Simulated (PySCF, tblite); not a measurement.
# C5H7N2P: geometry, infrared bands and NMR shifts

Aim: predict the infrared bands and NMR shifts of C5H7N2P (`C=Cn1cpc(C)n1`).

Computed with tblite 0.8.0 and PySCF 2.14.0, with density-fitted response routines of our own, on a single molecule in the gas phase. Atoms count from 0, in the outputs and in this text.

## 1. The molecule as given

15 atoms, charge 0, multiplicity 1; geometry from: force field or distance geometry start.

Bonds of the start (Å): C0–C1 1.34, C1–N2 1.41, N2–C3 1.39, C3–P4 1.82, P4–C5 1.83, C5–C6 1.49, C5–N7 1.34, N7–N2 1.38, C0–H8 1.09, C0–H9 1.10, C1–H10 1.08, C3–H11 1.08, C6–H12 1.10, C6–H13 1.09, C6–H14 1.09.

## 2. Geometry optimisation with GFN2-xTB

The job: settings as JSON, then the geometry in Å.

```
{"job": {"kind": "relax", "xc": "GFN2-xTB", "basis": "xTB"}, "charge": 0, "multiplicity": 1}
C     -2.476100     1.014500     0.928800
C     -2.100000     0.273500    -0.122100
N     -0.767000    -0.126300    -0.377500
C     -0.430800    -0.893700    -1.488000
P      1.334000    -1.317000    -1.663800
C      1.432200    -0.319000    -0.131500
C      2.743600    -0.088600     0.536500
N      0.323500     0.210300     0.394500
H     -1.764500     1.379100     1.663800
H     -3.531700     1.279200     1.075200
H     -2.836700    -0.081500    -0.828000
H     -1.187700    -1.239100    -2.174300
H      3.191200    -1.040900     0.850400
H      2.632300     0.519000     1.439300
H      3.433400     0.438700    -0.125300
```

On the command line:

```sh
> OMP_NUM_THREADS=1 python probes_run.py task.json out
```

One launch serves the whole session: the jobs run in the order shown.

Log:

```text
step      E/eV     max force
  0    -614.37512    4.151
  1    -614.68227    1.956
  2    -614.76941    1.184
  3    -614.79574    0.462
  4    -614.81665    0.432
  5    -614.83210    0.381
  6    -614.84215    0.272
  7    -614.84764    0.205
  8    -614.85092    0.181
  9    -614.85360    0.133
 10    -614.85540    0.125
 11    -614.85695    0.136
 12    -614.85847    0.113
 13    -614.85987    0.118
 14    -614.86101    0.099
 15    -614.86206    0.099
 16    -614.86338    0.112
 17    -614.86526    0.158
 18    -614.86773    0.183
 19    -614.87025    0.146
 20    -614.87212    0.079
 21    -614.87322    0.071
 22    -614.87401    0.078
 23    -614.87500    0.078
 24    -614.87609    0.081
 25    -614.87703    0.073
 26    -614.87761    0.058
 27    -614.87791    0.049
 28    -614.87806    0.031
 29    -614.87814    0.023
 30    -614.87817    0.015
 31    -614.87820    0.014
 32    -614.87822    0.011
 33    -614.87823    0.008
```

Step by step: (not every step is listed)

```tsv
step	energy from step 0 (eV)	largest force (eV/Å)
0	0.0000	4.1511
1	-0.3071	1.9561
2	-0.3943	1.1837
3	-0.4206	0.4625
4	-0.4415	0.4322
5	-0.4570	0.3810
6	-0.4670	0.2720
7	-0.4725	0.2050
8	-0.4758	0.1812
10	-0.4803	0.1252
12	-0.4833	0.1133
14	-0.4859	0.0993
16	-0.4883	0.1123
18	-0.4926	0.1832
20	-0.4970	0.0786
22	-0.4989	0.0780
24	-0.5010	0.0813
26	-0.5025	0.0579
28	-0.5029	0.0308
29	-0.5030	0.0232
30	-0.5030	0.0148
31	-0.5031	0.0143
32	-0.5031	0.0112
33	-0.5031	0.0078
```

Distances of close pairs at the start and the end, largest changes first:

```tsv
bond	before (Å)	after (Å)	change (Å)
C3–P4	1.823	1.714	-0.109
N2–N7	1.378	1.328	-0.050
P4–C5	1.831	1.784	-0.047
N2–C3	1.391	1.353	-0.038
C5–N7	1.336	1.302	-0.034
C1–N2	1.415	1.388	-0.027
C0–H9	1.098	1.074	-0.024
C0–C1	1.340	1.325	-0.015
```

The final coordinates are the input of the step that follows.

## 3. Infrared spectrum with GFN2-xTB

The job: settings as JSON, then the geometry in Å.

```
{"job": {"kind": "ir", "xc": "GFN2-xTB", "basis": "xTB"}, "charge": 0, "multiplicity": 1}
C     -2.332464     0.990732     0.927944
C     -2.045710     0.248334    -0.131664
N     -0.759852    -0.168815    -0.446473
C     -0.446241    -0.927062    -1.522850
P      1.230326    -1.268910    -1.628805
C      1.384823    -0.310755    -0.131748
C      2.662873    -0.047267     0.585470
N      0.265191     0.172112     0.326184
H     -1.556848     1.305895     1.602350
H     -3.341145     1.293713     1.136887
H     -2.794466    -0.089729    -0.834081
H     -1.227918    -1.239815    -2.192097
H      3.124087    -0.985556     0.891504
H      2.470433     0.563273     1.464045
H      3.362496     0.471841    -0.068579
```

Log:

```text
mode    cm-1     km/mol
  1      60.7      0.52
  2      94.4      0.03
  3     179.2      0.79
  4     182.6      2.38
  5     255.8      1.71
  6     304.0      1.39
  7     450.9      0.03
  8     463.7      0.14
  9     557.7      2.33
 10     560.8      2.89
 11     619.0      2.73
 12     679.9      0.07
 13     697.5     32.42
 14     730.9      5.24
 15     856.7     12.73
 16     950.3      5.64
 17     961.9     11.67
 18     989.9     26.38
 19     997.9      7.51
 20    1021.5      9.82
 21    1060.3      6.52
 22    1158.0     12.97
 23    1219.0     58.26
 24    1267.8     10.57
 25    1334.2     71.48
 26    1346.1     45.52
 27    1388.6     47.97
 28    1392.3     53.31
 29    1461.4     18.84
 30    1463.2      7.97
 31    1526.5     19.37
 32    1674.5     73.69
 33    3001.5     17.11
 34    3014.2      9.04
 35    3044.7     14.96
 36    3076.8     18.49
 37    3118.1      8.45
 38    3131.4      1.21
 39    3170.3     21.74
```

The strongest bands and the atoms that carry them (share of the mass-weighted mode):

```tsv
cm⁻¹	km/mol	atoms
698	32.4	P4 31 %, C5 28 %, N7 16 %
990	26.4	H10 50 %, H8 41 %
1219	58.3	C5 56 %, H13 12 %, C6 11 %
1334	71.5	N2 45 %, H10 22 %, N7 13 %
1346	45.5	N2 25 %, H8 23 %, H9 21 %, C3 18 %
1389	48.0	N2 21 %, H9 17 %, H8 11 %
1392	53.3	H12 19 %, H14 19 %, H13 18 %, C6 14 %
1674	73.7	C1 52 %, C0 40 %
```

## 4. NMR shieldings: PBE0/pcSseg-1

Same as in step 3 but for these lines:

```diff
@@ -1,2 +1,2 @@
-{"job": {"kind": "ir", "xc": "GFN2-xTB", "basis": "xTB"}, "charge": 0, "multiplicity": 1}
+{"job": {"kind": "nmr", "xc": "PBE0", "basis": "pcSseg-1"}, "charge": 0, "multiplicity": 1}
 C     -2.332464     0.990732     0.927944
```

Method: GIAO PBE0/pcSseg-1 NMR shielding, non-relativistic, gas phase.

Log:

```text
coarse grid: 13520 points
cycle   1  E = -644.9208035128  dE =  1.446e+00  |g| = 4.847e-01  |ddm| = 3.764e+00
cycle   2  E = -644.8435271756  dE =  7.728e-02  |g| = 7.719e-01  |ddm| = 9.739e-01
cycle   3  E = -644.9724211405  dE = -1.289e-01  |g| = 1.392e-01  |ddm| = 6.446e-01
cycle   4  E = -644.9767629515  dE = -4.342e-03  |g| = 5.176e-02  |ddm| = 1.721e-01
cycle   5  E = -644.9774366722  dE = -6.737e-04  |g| = 1.867e-02  |ddm| = 6.664e-02
cycle   6  E = -644.9775245625  dE = -8.789e-05  |g| = 3.794e-03  |ddm| = 1.887e-02
cycle   7  E = -644.9775273200  dE = -2.758e-06  |g| = 1.784e-03  |ddm| = 4.387e-03
final grid: 127560 points
cycle   8  E = -645.0233581222  dE = -2.901e-05  |g| = 9.071e-03  |ddm| = 2.834e-02
cycle   9  E = -645.0233263583  dE =  3.176e-05  |g| = 1.377e-02  |ddm| = 2.303e-02
cycle  10  E = -645.0233791414  dE = -5.278e-05  |g| = 2.613e-03  |ddm| = 1.677e-02
cycle  11  E = -645.0233808051  dE = -1.664e-06  |g| = 4.945e-04  |ddm| = 2.451e-03
cycle  12  E = -645.0233808595  dE = -5.438e-08  |g| = 1.463e-04  |ddm| = 5.905e-04
cycle  13  E = -645.0233808642  dE = -4.700e-09  |g| = 4.378e-05  |ddm| = 1.408e-04
cycle  14  E = -645.0233808647  dE = -5.155e-10  |g| = 1.375e-05  |ddm| = 6.469e-05
converged SCF energy = -645.0233808647

GIAO shielding tensors (ppm)
atom      isotropic    diamagn.    paramagn.     s11        s22        s33       span
  0 C       76.796     255.520    -178.724    -25.659     83.543    172.504    198.162
  1 C       47.829     250.828    -202.999    -60.410     85.162    118.734    179.144
  2 N        7.976     334.194    -326.219    -62.902    -17.460    104.290    167.191
  3 C       18.999     258.336    -239.337   -115.056     51.570    120.484    235.540
  4 P      203.002     968.585    -765.583     80.627     93.398    434.981    354.355
  5 C        3.811     264.063    -260.252   -112.598      3.289    120.742    233.340
  6 C      165.492     247.008     -81.516    149.790    156.725    189.961     40.172
  7 N      -84.081     329.452    -413.533   -330.738    -81.033    159.527    490.265
  8 H       25.156      33.113      -7.956     21.555     24.361     29.554      7.999
  9 H       26.468      27.840      -1.371     25.086     25.208     29.111      4.024
 10 H       24.695      30.432      -5.736     21.058     24.189     28.838      7.780
 11 H       23.239      31.866      -8.626     20.958     21.712     27.048      6.091
 12 H       28.805      28.169       0.635     24.392     27.578     34.445     10.053
 13 H       28.868      29.788      -0.919     23.744     28.149     34.712     10.969
 14 H       28.805      28.170       0.636     24.388     27.588     34.441     10.053
```

Wall time 27 s (1 thread of Arm Neoverse V2, shared host); peak memory 0.73 GiB.

The references, computed at this level on geometries of the same kind, shield at (ppm): ¹H TMS 31.72, ¹³C TMS 186.9, ¹⁵N NH3 267.7, ³¹P H3PO4 318.4. Their shielding less the atom's gives the shift. The references are single molecules in the gas phase, so shifts against H2O, NH3 or PH3 are not on the usual liquid scales. Atoms listed in one row are averaged.

```tsv
atoms	environment	σ (ppm)	δ (ppm)	δ scaled to CDCl3
C5	substituted aromatic carbon next to a ring nitrogen	3.8	183.1	176.8
C3	aromatic CH next to a ring nitrogen	19.0	167.9	162.0
C1	alkene CH	47.8	139.1	133.8
C0	terminal =CH2 carbon	76.8	110.1	105.6
C6	methyl carbon on an aromatic ring	165.5	21.4	19.0
H11	hydrogen on an aromatic CH next to a ring nitrogen	23.24	8.48	8.10
H10	hydrogen on an alkene CH	24.70	7.02	6.73
H8	hydrogen on a terminal =CH2 carbon	25.16	6.56	6.29
H9	hydrogen on a terminal =CH2 carbon	26.47	5.25	5.05
H12, H13, H14	hydrogen on a methyl carbon on an aromatic ring	28.83	2.89	2.83
N7	pyridine-type nitrogen of an azole	-84.1	351.8	–
N2	pyrrole-type ring nitrogen	8.0	259.8	–
P4	phosphorus bonded to 2 C, in a 5-membered ring	203.0	115.4	–
```

The scaled column applies a straight-line fit of computed shieldings to shifts measured in CDCl3 (root-mean-square error 0.16 ppm for H, 1.9 ppm for C).

Charges from the same density, by scheme (e):

```tsv
atoms	Mulliken	IAO	Hirshfeld	ESP fit
C0	-0.17	-0.33	-0.11	-0.32
C1	0.08	-0.05	0.00	-0.23
N2	-0.37	0.07	0.05	0.37
C3	-0.12	-0.32	-0.07	-0.30
P4	0.32	0.22	0.01	-0.18
C5	-0.28	-0.08	0.00	0.38
C6	-0.16	-0.43	-0.12	-0.51
N7	-0.20	-0.23	-0.11	-0.41
```

Mayer bond orders: C0–C1 1.93, C1–N2 0.95, N2–C3 1.19, C3–P4 1.43, P4–C5 1.16, C5–C6 1.04, C5–N7 1.56, N7–N2 1.14.

Ring of atoms N2, C3, P4, C5, N7: NICS(0) -10.7, NICS(1) -11.3, NICS(1)zz -25.6 ppm.

Orbitals, density, ELF and potential are computed afterwards from the orbital file.

Frontier orbitals at PBE0/pcSseg-1, with the share of their density that lies nearest to each atom:

```tsv
orbital	energy (eV)	lies on
HOMO	-6.56	P4 34 %; C0, C5 about 14 % each; N2 15 %
LUMO	-1.14	C3 24 %; P4 20 %; C0 15 %
```

ELF in a plane through or near 13 of the atoms.

Ten even steps from ' ' (0.00) to '@' (1.00):
```
                                                        
                                                        
                                                        
                                                        
              ..::..            **%%##::                
            --@@@@@@--        ..@@@@@@**::%%%%**        
            ++@@@@@@==  ::++..  @@@@@@####@@@@@@::      
            --@@@@@@::  ##@@%%..::%%++****@@@@@@==      
          ::++..::**::--####%%--  --##==++##%%**        
          --**::==@@==**##****++++========              
          ..====**####..##**%%::##%%**--##==            
                ..**%%##::..**==++++++@@@@@@**          
              ..--++--::==**--**++  ..%%@@@@**          
            ..**%%..%%##==%%==::%%##..  --==            
            ::%%@@##::::==##++@@@@@@##                  
            ::%%@@@@@@##==..::@@@@@@@@..                
              ++%%%%%%**::    --%%%%--                  
                ..----::                                
                                                        
                                                        
```
The map spans 12.1 Å across and 10.3 Å up, centred on the molecule. Atoms in the plane (x, y in Å): C0 (2.4, 1.2), C1 (2.1, -0.1), N2 (0.7, -0.5), C3 (0.4, -1.8), P4 (-1.3, -2.0), C5 (-1.4, -0.2), C6 (-2.7, 0.6), N7 (-0.3, 0.4), H8 (1.7, 2.0), H9 (3.4, 1.5), H10 (2.8, -0.9), H11 (1.1, -2.6), H13 (-2.4, 1.6).

On the surface of density 0.002 e/bohr³ the electrostatic potential runs from -1.17 V near N7 to 1.47 V near H10.

## 5. Summary of results

| quantity | value |
| --- | --- |
| strongest single infrared mode (GFN2-xTB) | 1674 cm⁻¹, 74 km/mol |
| zero-point energy (GFN2-xTB) | 70.7 kcal/mol |
| ¹³C shifts against TMS (PBE0/pcSseg-1) | 183.1, 167.9, 139.1, 110.1, 21.4 ppm |
| ¹H shifts against TMS (PBE0/pcSseg-1) | 8.48, 7.02, 6.56, 5.25, 2.89 ppm |
| ¹⁵N shifts against NH3 (PBE0/pcSseg-1) | 351.8, 259.8 ppm |
| ³¹P shifts against H3PO4 (PBE0/pcSseg-1) | 115.4 ppm |
| surface potential, least and greatest | -1.17 V and 1.47 V |

What this shows: Relaxing lowered the energy by 0.503 eV in 33 steps; the bonded pair that moved most is C3–P4, from 1.823 to 1.714 Å. All 39 modes are real, so the xTB geometry is a minimum. The strongest single mode, at 1674 cm⁻¹, moves mainly C1 and C0. Unscaled tight-binding wavenumbers are off by several per cent, some by more. Its intensities can rank the bands wrongly. At PBE0/pcSseg-1: The largest span, 490 ppm, is at N7, where the paramagnetic term is -414 ppm. NICS(1)zz of -26 ppm above the planar ring from N2 marks a diatropic (aromatic) ring current. At PBE0/pcSseg-1, counted by nearest atom on the grid, the HOMO lies on P4 34 %; C0, C5 about 14 % each, the LUMO on C3 24 %; P4 20 %.
